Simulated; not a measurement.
# KLaC: a trial structure relaxed, part 2 of 2

The task: take a trial cell of KLaC to zero force and stress.

DFT PBE, scalar-relativistic, plane waves, PAW.

## 4. Final relaxation

The end of the coarse run is made exact in the group found at a tolerance of 0.06 Å and reduced to its primitive cell.

Contents of input.yaml:

```yaml
crystal:
  lattice:
    - [3.0185097996, -3.3604534026, 0.0]
    - [3.0185097996, 3.3604534026, 0.0]
    - [0.0, 0.0, 4.5949639158]
  atoms:
    - { symbol: K, position: [0.5, 0.5, 0.5] }
    - { symbol: La, position: [0.0, 0.0, 0.5] }
    - { symbol: C, position: [0.5, 0.5, 0.0] }
basis:
  ecutwfc: 420
kpoints:
  mp_grid: { grid: [10, 10, 10] }
hamiltonian:
  xc: pbe
scf:
  occupations: { method: gaussian, width: 0.1 }
output:
  forces: true
  stress: true
  eigenvalues: true
  write_density: true
  write_potential: true
  elf: true
  volumetric_format: npy
relax:
  adjacent_minimum: "off"
  f_tol: 0.01
  max_steps: 80
  cell: { stress_tol: 0.05 }
```

Started as:

```sh
dft run input.yaml --threads 1 --pin off --max-ram 2048MiB --backend cpu --events-out ev --progress --plain --runs-dir out
```

The program printed:

```text
Warning: RAYON_NUM_THREADS=1 ignored (pool sized by the plan → 1); use --threads N
Engine: dft, aarch64-unknown-linux-gnu
Pseudopotentials: kind: paw
Pseudopotential: K, paw, valence charge 9, recommended cutoff 420 eV (normal), K.paw
Pseudopotential: La, paw, valence charge 11, recommended cutoff 420 eV (normal), La.paw
Pseudopotential: C, paw, valence charge 4, recommended cutoff 420 eV (normal), C.paw
Functional definition: PBE
  parameter kappa = 0.804
  parameter beta = 0.06672455060314922
  exchange = pbe_x(kappa = kappa, mu = beta*pi^2/3)
  correlation = pbe_c(beta = beta)
Crystal: 3 atoms, lattice volume = 93.219 Å³
Basis set: ecut = 420 eV, 1831 PW (Γ), exchange–correlation on 64×64×64 points (8 copies of the dense FFT grid, shifted against one another)
Bands: 16, of which v1, the nominal top of the filled ones, is band 12 counted from 1 (11 counted from 0)
Symmetry: 8 space group operations
Space group: Cmmm (ITA 65), of the structure as read, at distance tolerance 4.5e-5 Å
k-points: 186 of 1000
Non-local potential: K, projectors of the file, l = 0: 3, l = 1: 2, l = 2: 2
Non-local potential: La, projectors of the file, l = 0: 3, l = 1: 2, l = 2: 2, l = 3: 3
Non-local potential: C, projectors of the file, l = 0: 2, l = 1: 2, l = 2: 1
PAW form: soft (Blöchl's): semilocal exchange-correlation on the pseudo side does not see the compensation charge
PAW one-centre angular grid: K, 110 points (default); XC on 64 Gauss nodes
PAW one-centre angular grid: La, 590 points (default); XC on 64 Gauss nodes
PAW one-centre angular grid: C, 110 points (default); XC on 64 Gauss nodes
Initial density: superposition of atomic densities (neutral atoms: chi_scale 0, normalization atom), corrected by the library's trained network
Initial wavefunctions: pseudopotential atomic-orbital guess
Functional: x = pbe(κ = 0.804, μ = 0.2195149727645171), c = pbe(β = 0.06672455060314922)
SCF iter   1: F=—  HF=-8030.793756 eV  |F-HF|=—  |Δ(HF+E_count)|=         —  Δρ=8.40e-3  dr2=1.10e-1  ethr=1.77e-3  ⟨swp⟩=4.4  Hψ=14640  notcnv=0
preconditioner: auto → Kerker (q_TF=auto, 2.176 Å⁻¹)  [metal: Δε(μ)=0.002 eV  Ē_g=2.936 eV  σ=0.100 eV  W_gap=0.01  n_scr=18 (ndim 8)  ℏωp=10.9 eV  f_vac=0.000  D(μ)=3.68/eV (n_scr^D=26)]
SCF iter   2: F=—  HF=-8030.785102 eV  |F-HF|=—  |Δ(HF+E_count)|=   8.65e-3  Δρ=2.71e-3  dr2=9.84e-3  ethr=4.60e-4  ⟨swp⟩=2.8  Hψ=5454  notcnv=0
SCF iter   3: F=—  HF=-8030.784977 eV  |F-HF|=—  |Δ(HF+E_count)|=   1.25e-4  Δρ=1.37e-3  dr2=2.96e-3  ethr=4.10e-5  ⟨swp⟩=1.9  Hψ=3707  notcnv=0
SCF iter   4: F=—  HF=-8030.785019 eV  |F-HF|=—  |Δ(HF+E_count)|=   4.27e-5  Δρ=4.05e-4  dr2=4.10e-4  ethr=1.23e-5  ⟨swp⟩=2.3  Hψ=4795  notcnv=0
SCF iter   5: F=—  HF=-8030.784979 eV  |F-HF|=—  |Δ(HF+E_count)|=   4.07e-5  Δρ=1.26e-4  dr2=3.09e-5  ethr=1.71e-6  ⟨swp⟩=2.0  Hψ=4087  notcnv=0
SCF iter   6: F=—  HF=-8030.784993 eV  |F-HF|=—  |Δ(HF+E_count)|=   1.39e-5  Δρ=3.51e-5  dr2=1.73e-6  ethr=1.29e-7  ⟨swp⟩=2.7  Hψ=4753  notcnv=0
SCF iter   7: F=—  HF=-8030.784993 eV  |F-HF|=—  |Δ(HF+E_count)|=   8.43e-7  Δρ=9.75e-6  dr2=1.14e-7  ethr=7.20e-9  ⟨swp⟩=2.4  Hψ=4986  notcnv=0
SCF iter   8: F=-8030.784993 eV  HF=-8030.784993 eV  |F-HF|=2.67e-9  |Δ(HF+E_count)|=   4.62e-8  Δρ=2.07e-6  dr2=9.25e-9  ethr=4.17e-10  ⟨swp⟩=13.8  Hψ=24425  notcnv=0
SCF 1 converged in 8 iterations: F = -8030.784993 eV  dr2 = 9.25e-9
relax step   1: F+E_penalty+E_count = -8030.78499348 eV  Δ(F+E_penalty+E_count) = +0.000e0 eV  max|allowed force component| = 2.104e-30 eV/Å  Δτ_max = 0.0000 Å  P = -0.058 GPa  Ω = 93.219 Å³  (8 SCF iters, dr2 threshold 1.00e-7 eV, accepted)
Crystal: 3 atoms, lattice volume = 93.004 Å³
Basis set: ecut = 420 eV, 1823 PW (Γ), exchange–correlation on 64×64×64 points (8 copies of the dense FFT grid, shifted against one another)
Initial density: handed on by an earlier stage of this run
Initial wavefunctions: those handed on with the density
iter 1 solved again at ethr=4.94e-6 eV; its pass at ethr=3.10e-3 eV (dr2=1.18e-3 eV) is discarded
SCF iter   1: F=—  HF=-8030.787245 eV  |F-HF|=—  |Δ(HF+E_count)|=         —  Δρ=7.78e-4  dr2=1.33e-3  ethr=4.94e-6  ⟨swp⟩=2.8  Hψ=25123  notcnv=0
preconditioner: auto → Kerker (q_TF=auto, 2.177 Å⁻¹)  [metal: Δε(μ)=0.009 eV  Ē_g=3.092 eV  σ=0.100 eV  W_gap=0.05  n_scr=18 (ndim 8)  ℏωp=10.9 eV  f_vac=0.000  D(μ)=3.25/eV (n_scr^D=26)]
SCF iter   2: F=—  HF=-8030.787227 eV  |F-HF|=—  |Δ(HF+E_count)|=   1.78e-5  Δρ=7.70e-4  dr2=1.26e-3  ethr=4.94e-6  ⟨swp⟩=2.0  Hψ=3768  notcnv=0
SCF iter   3: F=—  HF=-8030.787130 eV  |F-HF|=—  |Δ(HF+E_count)|=   9.70e-5  Δρ=1.98e-4  dr2=5.94e-5  ethr=4.94e-6  ⟨swp⟩=2.0  Hψ=3524  notcnv=0
SCF iter   4: F=—  HF=-8030.787132 eV  |F-HF|=—  |Δ(HF+E_count)|=   2.67e-6  Δρ=7.65e-5  dr2=6.95e-6  ethr=2.48e-7  ⟨swp⟩=2.0  Hψ=5220  notcnv=0
SCF iter   5: F=—  HF=-8030.787132 eV  |F-HF|=—  |Δ(HF+E_count)|=   2.76e-7  Δρ=3.80e-5  dr2=1.30e-6  ethr=2.90e-8  ⟨swp⟩=1.9  Hψ=3549  notcnv=0
SCF iter   6: F=-8030.787132 eV  HF=-8030.787133 eV  |F-HF|=6.90e-8  |Δ(HF+E_count)|=   3.94e-7  Δρ=1.26e-5  dr2=1.63e-7  ethr=1.25e-9  ⟨swp⟩=12.0  Hψ=25327  notcnv=0
SCF 2 converged in 6 iterations: F = -8030.787132 eV  dr2 = 1.63e-7
relax step   2: F+E_penalty+E_count = -8030.78713249 eV  Δ(F+E_penalty+E_count) = -2.139e-3 eV  max|allowed force component| = 7.100e-30 eV/Å  Δτ_max = 0.0000 Å  P = -0.010 GPa  Ω = 93.004 Å³  energy of the carried Pulay correction = +6.672e-5 eV  (6 SCF iters, dr2 threshold 3.00e-7 eV, accepted)
Crystal: 3 atoms, lattice volume = 92.092 Å³
Basis set: ecut = 420 eV, 1815 PW (Γ), exchange–correlation on 64×64×64 points (8 copies of the dense FFT grid, shifted against one another)
iter 1 solved again at ethr=7.37e-6 eV; its pass at ethr=3.10e-3 eV (dr2=1.77e-3 eV) is discarded
SCF iter   1: F=—  HF=-8030.792137 eV  |F-HF|=—  |Δ(HF+E_count)|=         —  Δρ=1.39e-3  dr2=1.98e-3  ethr=7.37e-6  ⟨swp⟩=2.3  Hψ=29122  notcnv=0
preconditioner: auto → Kerker (q_TF=auto, 2.181 Å⁻¹)  [metal: Δε(μ)=0.008 eV  Ē_g=3.087 eV  σ=0.100 eV  W_gap=0.05  n_scr=18 (ndim 8)  ℏωp=10.9 eV  f_vac=0.000  D(μ)=3.45/eV (n_scr^D=26)]
SCF iter   2: F=—  HF=-8030.791902 eV  |F-HF|=—  |Δ(HF+E_count)|=   2.35e-4  Δρ=8.07e-4  dr2=8.28e-4  ethr=7.37e-6  ⟨swp⟩=1.4  Hψ=3154  notcnv=0
SCF iter   3: F=—  HF=-8030.791942 eV  |F-HF|=—  |Δ(HF+E_count)|=   4.05e-5  Δρ=8.68e-4  dr2=1.70e-3  ethr=3.45e-6  ⟨swp⟩=2.1  Hψ=4067  notcnv=0
SCF iter   4: F=—  HF=-8030.791809 eV  |F-HF|=—  |Δ(HF+E_count)|=   1.33e-4  Δρ=2.22e-4  dr2=4.91e-5  ethr=3.45e-6  ⟨swp⟩=2.0  Hψ=3598  notcnv=0
SCF iter   5: F=—  HF=-8030.791836 eV  |F-HF|=—  |Δ(HF+E_count)|=   2.69e-5  Δρ=7.91e-5  dr2=5.90e-6  ethr=2.05e-7  ⟨swp⟩=2.0  Hψ=4257  notcnv=0
SCF iter   6: F=—  HF=-8030.791837 eV  |F-HF|=—  |Δ(HF+E_count)|=   9.02e-7  Δρ=2.02e-5  dr2=2.92e-7  ethr=2.46e-8  ⟨swp⟩=2.2  Hψ=4628  notcnv=0
SCF iter   7: F=-8030.791838 eV  HF=-8030.791838 eV  |F-HF|=2.63e-8  |Δ(HF+E_count)|=   4.06e-7  Δρ=5.22e-6  dr2=2.28e-8  ethr=1.16e-9  ⟨swp⟩=13.0  Hψ=25786  notcnv=0
SCF 3 converged in 7 iterations: F = -8030.791838 eV  dr2 = 2.28e-8
relax step   3: F+E_penalty+E_count = -8030.79183770 eV  Δ(F+E_penalty+E_count) = -4.705e-3 eV  max|allowed force component| = 9.466e-30 eV/Å  Δτ_max = 0.0000 Å  P = +0.102 GPa  Ω = 92.092 Å³  energy of the carried Pulay correction = +3.647e-4 eV  (7 SCF iters, dr2 threshold 2.78e-7 eV, accepted)
[... 12 lines left out ...]
relax step   4: F+E_penalty+E_count = -8030.79313271 eV  Δ(F+E_penalty+E_count) = -1.295e-3 eV  max|allowed force component| = 5.259e-31 eV/Å  Δτ_max = 0.0000 Å  P = +0.069 GPa  Ω = 92.116 Å³  energy of the carried Pulay correction = +3.565e-4 eV  (7 SCF iters, dr2 threshold 9.63e-8 eV, accepted)
[... 11 lines left out ...]
relax step   5: F+E_penalty+E_count = -8030.79361229 eV  Δ(F+E_penalty+E_count) = -4.796e-4 eV  max|allowed force component| = 2.367e-30 eV/Å  Δτ_max = 0.0000 Å  P = +0.015 GPa  Ω = 92.281 Å³  energy of the carried Pulay correction = +3.021e-4 eV  (7 SCF iters, dr2 threshold 4.26e-8 eV, accepted)
[... 13 lines left out ...]
relax step   6: F+E_penalty+E_count = -8030.79360320 eV  Δ(F+E_penalty+E_count) = +9.091e-6 eV  max|allowed force component| = 8.415e-30 eV/Å  Δτ_max = 0.0000 Å  P = -0.001 GPa  Ω = 92.382 Å³  energy of the carried Pulay correction = +2.683e-4 eV  (9 SCF iters, accepted)
Basis set: ecut = 420 eV, 1811 PW (Γ), exchange–correlation on 60×60×64 points (8 copies of the dense FFT grid, shifted against one another)
Initial wavefunctions: pseudopotential atomic-orbital guess (no wavefunctions were taken with the density)
iter 1 solved again at ethr=2.60e-7 eV; its pass at ethr=3.10e-3 eV (dr2=6.24e-5 eV) is discarded
SCF iter   1: F=—  HF=-8030.794025 eV  |F-HF|=—  |Δ(HF+E_count)|=         —  Δρ=8.28e-5  dr2=1.01e-6  ethr=2.60e-7  ⟨swp⟩=4.3  Hψ=25458  notcnv=0
preconditioner: auto → Kerker (q_TF=auto, 2.179 Å⁻¹)  [metal: Δε(μ)=0.005 eV  Ē_g=3.088 eV  σ=0.100 eV  W_gap=0.03  n_scr=18 (ndim 8)  ℏωp=10.9 eV  f_vac=0.000  D(μ)=3.63/eV (n_scr^D=26)]
SCF iter   2: F=—  HF=-8030.794047 eV  |F-HF|=—  |Δ(HF+E_count)|=   2.25e-5  Δρ=4.62e-5  dr2=8.08e-7  ethr=4.22e-9  ⟨swp⟩=2.1  Hψ=4807  notcnv=0
SCF iter   3: F=—  HF=-8030.794050 eV  |F-HF|=—  |Δ(HF+E_count)|=   2.69e-6  Δρ=2.94e-5  dr2=6.99e-7  ethr=3.36e-9  ⟨swp⟩=2.0  Hψ=3792  notcnv=0
SCF iter   4: F=—  HF=-8030.794051 eV  |F-HF|=—  |Δ(HF+E_count)|=   1.10e-6  Δρ=2.60e-6  dr2=5.22e-9  ethr=2.91e-9  ⟨swp⟩=2.0  Hψ=3734  notcnv=0
SCF iter   5: F=—  HF=-8030.794051 eV  |F-HF|=—  |Δ(HF+E_count)|=   2.88e-9  Δρ=1.32e-6  dr2=7.67e-10  ethr=2.17e-11  ⟨swp⟩=2.0  Hψ=4640  notcnv=0
SCF iter   6: F=—  HF=-8030.794051 eV  |F-HF|=—  |Δ(HF+E_count)|=   1.03e-9  Δρ=2.11e-7  dr2=5.59e-11  ethr=3.20e-12  ⟨swp⟩=2.0  Hψ=4534  notcnv=0
SCF iter   7: F=-8030.794051 eV  HF=-8030.794051 eV  |F-HF|=0.00e0  |Δ(HF+E_count)|=  1.46e-11  Δρ=9.00e-8  dr2=1.05e-11  ethr=1.00e-12  ⟨swp⟩=6.2  Hψ=13837  notcnv=0
SCF 7 converged in 7 iterations: F = -8030.794051 eV  dr2 = 1.05e-11
relax step   7: F+E_penalty+E_count = -8030.79405105 eV  Δ(F+E_penalty+E_count) = -4.479e-4 eV  max|allowed force component| = 0.000e0 eV/Å  Δτ_max = 0.0000 Å  P = +0.006 GPa  Ω = 92.382 Å³  stress off target by 4.17e-2 GPa  SCF on the basis re-selected at this cell (its energy is not comparable with the rows above)  (7 SCF iters)
basis re-selected at this cell: Δ(F+E_penalty+E_count) = -4.479e-4 eV, ΔP = +0.007 GPa vs the last step (what re-selecting the basis moved, of the pressure what is left beyond the Pulay correction that the steps carried, after the strain that the cell walked since its last selection, with what the two solves' SCF thresholds leave and, on support functions, any second-order correction that the steps lacked; it is no measure of the basis error at this ecutwfc). The dense FFT grid was sized anew with the basis: this SCF ran on 30×30×32 points, the steps before it on 32×32×32, so part of this shift can come from that change (see relax.cell in the input reference). This SCF's stress stands 4.17e-2 GPa from its target on what of the cell is left free (relax.cell.stress_tol is 5.00e-2 GPa) and its largest allowed force component is 0.00e0 eV/Å (relax.f_tol is 1.00e-2 eV/Å): within both
SCF converged after 7 iterations
Free energy (F): -8030.794051 eV
Harris-Foulkes:  -8030.794051 eV  (|F-HF|=0.00e0)
Internal energy: -8030.775884 eV  (E = F + TS)
E sigma→0 (E₀):  -8030.784967 eV
Entropy (-TS):   -0.018167 eV (-6.056 meV/atom)
Fermi energy:    6.590744 eV
--- Per-component energies (eV) ---
  E_band       = -186.424036
  E_kinetic    = 522.475822
  E_local      = -1192.055409  (includes V_loc(G=0)·N_el)
  E_nonlocal   = 140.839693
  E_hartree    = 403.210497
  E_xc         = -316.682413
  E_vxc        = -364.253466  (∫ρ·V_xc dr)
  E_paw        = -6298.218318  (= ΣΔE_a)
  E_vpaw       = -99.851688  (= ΣTr[D̂ρ^β])
  E_aug_tail   = -0.000000  (compensation charges beyond the density's cutoff)
  E_ewald      = -1290.345756
  E_smearing   = -0.018167  (= −TS)
  E_closure    = -0.000000  (closes the sum)
  Σ components = -8030.794051   (vs F -8030.794051, Δ=0.00e0)
--- Forces (eV/Å), atoms counted from 1 ---
  atom   1  K      0.00000000     0.00000000     0.00000000
  atom   2  La     0.00000000     0.00000000     0.00000000
  atom   3  C      0.00000000     0.00000000     0.00000000
  max |Σ_I F_I| component: 0.00e0 eV/Å
--- Stress (GPa, compression-positive) ---
        0.041719       0.000000       0.000000
        0.000000      -0.018308       0.000000
        0.000000       0.000000      -0.005626
  P = ⅓ Tr σ = 0.0059 GPa (0.059 kbar)
--- Band table (eV; the first three rows and the last of 186) ---
  k-point 0: bands = ["-27.5704", "-24.1526", "-11.3413", "-11.2877", "-11.1348", "-7.8491", "-7.7401", "-7.7342", "-1.9202", "5.1564", "5.4562", "6.6664", "6.7592", "6.7903", "7.1703", "7.1937"]
  k-point 1: bands = ["-27.5700", "-24.1522", "-11.3405", "-11.2870", "-11.1441", "-7.8810", "-7.7391", "-7.7333", "-1.8048", "5.1739", "5.4691", "6.6404", "6.6839", "6.7746", "7.1749", "7.1822"]
  k-point 2: bands = ["-27.5690", "-24.1513", "-11.3384", "-11.2849", "-11.1684", "-7.9611", "-7.7364", "-7.7306", "-1.4906", "5.2210", "5.4652", "6.3677", "6.4325", "6.9969", "7.1553", "7.1982"]
  k-point 185: bands = ["-27.5415", "-24.1615", "-11.5197", "-11.4747", "-11.1870", "-8.1554", "-7.6650", "-7.6616", "-0.3591", "4.6467", "4.6594", "5.5839", "7.1617", "7.1946", "7.2013", "7.2368"]
--- Relaxed structure (6 steps of the walk, 6 accepted, 1 SCFs on fresh bases) ---
  F+E_penalty+E_count = -8030.79405105 eV   max|allowed force component| = 0.000e0 eV/Å   (the final SCF, on the basis selected at the relaxed cell)
  cell:  # Å, volume = 92.3819 Å³
    - [3.1479720847590107, -3.194532191244945, 0.0]
    - [3.1479720847590107, 3.194532191244945, 0.0]
    - [0.0, 0.0, 4.5932358661707156]
  atoms:
    - { symbol: K, position: [0.5, 0.5, 0.5] }
    - { symbol: La, position: [9.086669694702127e-38, 9.086669694702127e-38, 0.5] }
    - { symbol: C, position: [0.5, 0.5, 0.0] }
```

It took 2.2 min on 1 thread of Arm Neoverse V2, shared host; peak memory 0.55 GiB.

Relaxation path:

```csv
step,energy from step 1 (eV/cell),largest force component (eV/Å),pressure (GPa),volume (Å³)
1,0.0000,0.0000,-0.06,93.22
2,-0.0021,0.0000,-0.01,93.00
3,-0.0068,0.0000,0.10,92.09
4,-0.0081,0.0000,0.07,92.12
5,-0.0086,0.0000,0.02,92.28
6,-0.0086,0.0000,0.00,92.38
7,-0.0091,0.0000,0.01,92.38
```

Step 1 is the start. Step 7 repeats the geometry before it on a plane-wave basis chosen anew for that cell, so its energy need not be comparable with the rows above.

Lengths and angles in the start's conventional setting:

|  | before | after | change |
| --- | --- | --- | --- |
| a (Å) | 6.037 | 6.296 | +4.3 % |
| b (Å) | 6.721 | 6.389 | -4.9 % |
| c (Å) | 4.595 | 4.593 | 0.0 % |
| volume (Å³/atom) | 31.07 | 30.79 | -0.9 % |
| shortest distance (Å) | 2.297 | 2.297 | 0.0 % |
| space group (0.01 Å) | Cmmm | Cmmm | same |

The run keeps the 8 symmetry operations of the start, so it could not have lowered the symmetry.

Axes a, b and c in the maps are those of this run's conventional cell (a, b, c = 6.296, 6.389, 4.593 Å).

Density in a lattice plane of the grid's cell (edges 6.30 and 4.59 Å, at 0.000 of the third edge), which holds K and La and C.

Values in e/Å³, 8 rows by 12 columns:
```
0.05 0.04 0.04 0.06 0.18 0.61 1.05 0.61 0.18 0.06 0.04 0.04
0.43 0.26 0.09 0.05 0.09 0.23 0.36 0.23 0.09 0.05 0.09 0.26
1.69 1.38 0.37 0.07 0.19 1.29 2.65 1.29 0.19 0.07 0.37 1.38
1.45 1.65 0.66 0.09 0.39 2.99 4.20 2.99 0.39 0.09 0.66 1.65
1.69 1.38 0.37 0.07 0.19 1.29 2.65 1.29 0.19 0.07 0.37 1.38
0.43 0.26 0.09 0.05 0.09 0.23 0.36 0.23 0.09 0.05 0.09 0.26
0.05 0.04 0.04 0.06 0.18 0.61 1.05 0.61 0.18 0.06 0.04 0.04
0.03 0.03 0.03 0.07 0.27 1.21 1.46 1.21 0.27 0.07 0.03 0.03
```
Columns run along the first of these edges and rows up along the second, over one cell in 12 and 8 even steps from the bottom left corner. Atoms in the plane (fractional): K at (0.50, 0.50), La at (0.00, 0.50), C at (0.50, 0.00).

ELF in the same plane.

Values, 8 rows by 12 columns:
```
0.05 0.05 0.12 0.37 0.67 0.82 0.75 0.82 0.67 0.37 0.12 0.05
0.69 0.48 0.10 0.09 0.12 0.13 0.16 0.13 0.12 0.09 0.10 0.48
0.74 0.84 0.50 0.03 0.23 0.82 0.87 0.82 0.23 0.03 0.50 0.84
0.02 0.57 0.66 0.03 0.51 0.85 0.53 0.85 0.51 0.03 0.66 0.57
0.74 0.84 0.50 0.03 0.23 0.82 0.87 0.82 0.23 0.03 0.50 0.84
0.69 0.48 0.10 0.09 0.12 0.13 0.16 0.13 0.12 0.09 0.10 0.48
0.05 0.05 0.12 0.37 0.67 0.82 0.75 0.82 0.67 0.37 0.12 0.05
0.08 0.12 0.25 0.48 0.80 0.77 0.02 0.77 0.80 0.48 0.25 0.12
```
Columns run along the first of these edges and rows up along the second, over one cell in 12 and 8 even steps from the bottom left corner. Atoms in the plane (fractional): K at (0.50, 0.50), La at (0.00, 0.50), C at (0.50, 0.00).

Both are smooth fields of the valence electrons: close to the nuclei they are not physical.

Outside the cores ELF peaks at 0.87 beside C, off the lines to its neighbours, 0.8 Å from C; 0.60 between the atoms, 2.2 Å from La.

## 5. Summary of results

What follows sums up all 2 parts. Changes of volume or cell count from the first structure of part 1.

```
                              quantity                                                                      value
symmetry at the end (tolerance 0.05 Å)                                                  space group Cmmm (No. 65)
                     conventional cell  a = 6.296 Å, b = 6.389 Å, c = 4.593 Å, α = 90.00°, β = 90.00°, γ = 90.00°
                                volume                                                              30.79 Å³/atom
              energy over the elements                                                              +2.68 eV/atom
                       gap on the mesh                                                               none (metal)
```

In words: The space group Cmmm (No. 65) is kept, and the volume per atom grows by 42.0 % from the first guess. With a positive formation energy it can't be a ground state. No finished test with a distortion of lower symmetry is shown, so the end may be a saddle point. Spin-orbit coupling is left out for La.
